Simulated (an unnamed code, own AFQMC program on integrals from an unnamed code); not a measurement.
# WH+ (septet): AFQMC on the coupled-cluster ladder, def2-TZVPP, part 2 of 2

unnamed code, Gaussian basis, and an in-house AFQMC program on its integrals; all values are calculated; def2-TZVPP, frozen cores. The steps go on from the part before.

### Step 11. Phaseless AFQMC, CISD trial on UHF

It reads the integrals that the CCSD(T) run on this determinant wrote.

Run with:

```bash
afqmc ham --method phaseless --trial cisd --walkers 4000 --populations 20 --least-time 60 --time-step 0.005 --steps-per-block 50 --equilibration-blocks 40 --max-blocks 4000 --target-error 0.00015 --factor-cut 1e-05 --start spin_pure --seed 8606 --release-times 0.24,0.6,1.2,2,3,4.2 --release-step 0.04 --release-every 3 --taylor-order 6
```

Standard output:

```text
orbitals 66  electrons 6 0  factors 441 of 441
reference energy -66.61064204 Eh
CCSD correlation -0.06670418 Eh in 11 cycles, weight of the determinant in the CISD state 0.9640
energy of the start -66.677348 Eh
 block  time / (1/Eh)  mean weight  energy / Eh
     1     0.250  1.0001  -66.677378
     2     0.500  1.0000  -66.677700
     3     0.750  1.0001  -66.678002
     4     1.000  0.9998  -66.678247
     5     1.250  0.9998  -66.678386
     6     1.500  1.0000  -66.678473
     7     1.750  1.0001  -66.678405
     8     2.000  0.9998  -66.678516
     9     2.250  1.0001  -66.678524
    10     2.500  1.0000  -66.678496
    11     2.750  0.9999  -66.678507
    13     3.250  0.9999  -66.678831
    15     3.750  0.9999  -66.678872
    17     4.250  1.0000  -66.678710
    19     4.750  1.0000  -66.678795
    21     5.250  0.9998  -66.678843
    23     5.750  0.9999  -66.678701
    25     6.250  1.0000  -66.678874
    27     6.750  0.9998  -66.678844
    29     7.250  0.9999  -66.678864
    31     7.750  1.0001  -66.678730
    33     8.250  1.0000  -66.678737
    35     8.750  0.9999  -66.678740
    37     9.250  0.9999  -66.678810
    39     9.750  0.9999  -66.678804
    41    10.250  1.0001  -66.678780
    43    10.750  0.9999  -66.678889
    45    11.250  1.0003  -66.678845
    47    11.750  1.0000  -66.678780
    49    12.250  1.0002  -66.678789
    51    12.750  0.9995  -66.678770
    53    13.250  1.0000  -66.678733
    55    13.750  1.0001  -66.678625
    57    14.250  1.0000  -66.678525
    59    14.750  1.0000  -66.678536
    61    15.250  0.9997  -66.678511
    63    15.750  1.0001  -66.679003
    65    16.250  1.0001  -66.678598
    67    16.750  0.9998  -66.678772
    69    17.250  0.9999  -66.678610
    71    17.750  0.9997  -66.678544
    73    18.250  0.9998  -66.678471
    75    18.750  1.0000  -66.678623
    77    19.250  0.9998  -66.678638
    79    19.750  1.0001  -66.678749
    81    20.250  1.0001  -66.678631
    83    20.750  0.9998  -66.678558
    85    21.250  0.9998  -66.678591
    87    21.750  0.9995  -66.678603
    89    22.250  1.0000  -66.678624
error from the spread of 20 populations
released: time / (1/Eh)  energy / Eh  error  mean overlap
  0.24  -66.678692  0.000030  0.9991
  0.60  -66.678784  0.000024  0.9976
  1.20  -66.678821  0.000020  0.9960
  2.00  -66.678857  0.000024  0.9938
  3.00  -66.678816  0.000094  0.9875
  4.20  -66.678862  0.000038  0.9725
energy -66.678652 +/- 0.000017 Eh
```

Hardware: 1 × NVIDIA H100 80GB HBM3 with 2 threads of AMD EPYC 7R13 (Zen 3), shared host.

Energy -1814.4186 ± 0.0005 eV. Caveats: constraint bias not in the error.

### Step 12. Phaseless AFQMC, single-determinant trial on UHF

It reads the integrals that the CCSD(T) run on this determinant wrote.

Run with:

```bash
afqmc ham --method phaseless --trial hf --walkers 4000 --populations 20 --least-time 40 --time-step 0.005 --steps-per-block 20 --equilibration-blocks 160 --max-blocks 4000 --target-error 0.0007499999999999999 --factor-cut 1e-05 --start spin_pure --seed 762 --taylor-order 6
```

Standard output:

```text
orbitals 66  electrons 6 0  factors 441 of 441
reference energy -66.61064204 Eh
CCSD correlation -0.06670418 Eh in 11 cycles, weight of the determinant in the CISD state 0.9640
energy of the start -66.610642 Eh
 block  time / (1/Eh)  mean weight  energy / Eh
     1     0.100  1.0004  -66.625781
     2     0.200  1.0004  -66.637371
     3     0.300  1.0003  -66.645088
     4     0.400  1.0002  -66.651538
     5     0.500  1.0004  -66.656265
     6     0.600  1.0002  -66.659456
     7     0.700  1.0003  -66.661922
     8     0.800  1.0002  -66.663942
     9     0.900  1.0001  -66.666323
    10     1.000  1.0000  -66.668270
    13     1.300  1.0000  -66.671192
    19     1.900  0.9999  -66.675880
    25     2.500  1.0000  -66.677345
    31     3.100  1.0000  -66.677921
    37     3.700  1.0001  -66.676500
    43     4.300  0.9999  -66.676818
    49     4.900  1.0002  -66.678633
    55     5.500  1.0000  -66.677986
    61     6.100  0.9999  -66.677270
    67     6.700  0.9999  -66.679428
    73     7.300  0.9999  -66.677024
    79     7.900  1.0000  -66.676522
    85     8.500  1.0002  -66.676120
    91     9.100  1.0002  -66.677435
    97     9.700  1.0002  -66.676098
   103    10.300  1.0001  -66.677151
   109    10.900  0.9999  -66.678055
   115    11.500  0.9997  -66.677232
   121    12.100  1.0000  -66.676243
   127    12.700  0.9998  -66.675799
   133    13.300  1.0001  -66.676599
   139    13.900  1.0000  -66.676421
   145    14.500  1.0000  -66.677638
   151    15.100  0.9998  -66.677673
   157    15.700  0.9997  -66.678022
   163    16.300  1.0000  -66.675418
   169    16.900  0.9998  -66.676036
   175    17.500  1.0002  -66.676394
   181    18.100  0.9999  -66.676399
   187    18.700  0.9999  -66.674856
   193    19.300  0.9999  -66.675405
   199    19.900  1.0001  -66.675548
   205    20.500  1.0002  -66.675581
   211    21.100  0.9999  -66.676831
   217    21.700  1.0001  -66.675344
   223    22.300  1.0000  -66.676724
   229    22.900  1.0000  -66.673826
   235    23.500  1.0000  -66.677290
error from the spread of 20 populations
energy -66.675912 +/- 0.000342 Eh
```

Energy -1814.3440 ± 0.0093 eV. Caveats: constraint bias not in the error.

### Step 13. Free-projection AFQMC, CISD trial on UHF

It reads the integrals that the CCSD(T) run on this determinant wrote.

Run with:

```bash
afqmc ham --method free --trial cisd --walkers 4000 --time-step 0.03 --max-blocks 4000 --target-error 0.0003 --factor-cut 1e-05 --seed 3372 --times 0,0.3,0.6,1.2,1.8,2.4,3.6,4.8,6 --taylor-order 8
```

Standard output:

```text
orbitals 66  electrons 6 0  factors 441 of 441
reference energy -66.61064204 Eh
CCSD correlation -0.06670418 Eh in 11 cycles, weight of the determinant in the CISD state 0.9640
repeat  energy at the last time / Eh  error
    10  -66.678958  0.000034
    20  -66.678932  0.000022
    30  -66.678928  0.000016
time / (1/Eh)  energy / Eh  error  mean overlap
  0.00  -66.677346  0.000001  1.0373
  0.30  -66.678301  0.000005  1.0364
  0.60  -66.678610  0.000006  1.0368
  1.20  -66.678809  0.000007  1.0352
  1.80  -66.678870  0.000011  1.0350
  2.40  -66.678896  0.000011  1.0324
  3.60  -66.678902  0.000012  1.0308
  4.80  -66.678896  0.000014  1.0305
  6.00  -66.678923  0.000016  1.0226
energy -66.678923 +/- 0.000016 Eh
```

Energy -1814.4259 ± 0.0004 eV. Caveats: remainder of the start not in the error.

### Step 14. All levels side by side

On the UHF determinant, counted from CCSDT(Q) (a yardstick, not exact):

| level | energy (eV) | from CCSDT(Q) (kJ/mol) | statistical error (kJ/mol) |
| --- | --- | --- | --- |
| HF | -1812.5679 | +179.2 |  |
| MP2 | -1814.1407 | +27.5 |  |
| CCSD | -1814.3830 | +4.1 |  |
| CCSD(T) | -1814.4186 | +0.7 |  |
| CCSDT(Q) | -1814.4255 | 0.0 |  |
| Phaseless AFQMC, CISD trial, step 0.005, 4000 walkers | -1814.4186 | +0.7 | 0.0 |
| Phaseless AFQMC, single-determinant trial, step 0.005, 4000 walkers | -1814.3440 | +7.9 | 0.9 |
| Free-projection AFQMC, CISD trial, step 0.03, 4000 walkers | -1814.4259 | 0.0 | 0.0 |

The functionals' totals stand on their own zeros and serve differences with other points: PBE -1828.428 eV; r2SCAN -1828.943 eV; PBE0 -1827.575 eV; B3LYP -1828.018 eV; wB97M-V -1825.025 eV; B2PLYP -1822.149 eV.

### Step 15. Summary of results

What follows sums up all 2 parts.

| quantity | value |
| --- | --- |
| CCSD(T) on UHF from CCSDT(Q) | +0.7 kJ/mol |
| Phaseless AFQMC, CISD trial on UHF from CCSDT(Q) | +0.7 ± 0.0 kJ/mol |
| Phaseless AFQMC, single-determinant trial on UHF from CCSDT(Q) | +7.9 ± 0.9 kJ/mol |
| Free-projection AFQMC, CISD trial on UHF from CCSDT(Q) | 0.0 ± 0.0 kJ/mol |

On UHF the phaseless walk with the CISD trial lies +0.7 kJ/mol from CCSDT(Q), 15 times its error bar. A single-determinant trial moves the result by +7.2 kJ/mol. Free projection has no constraint; at the last time it gives 0.0 ± 0.0 kJ/mol, and from a start that isn't spin pure other spins can mix in. Error bars are statistical and leave out the constraint, the time step and what remains of the start. W carries a core potential, and spin-orbit coupling is left out.
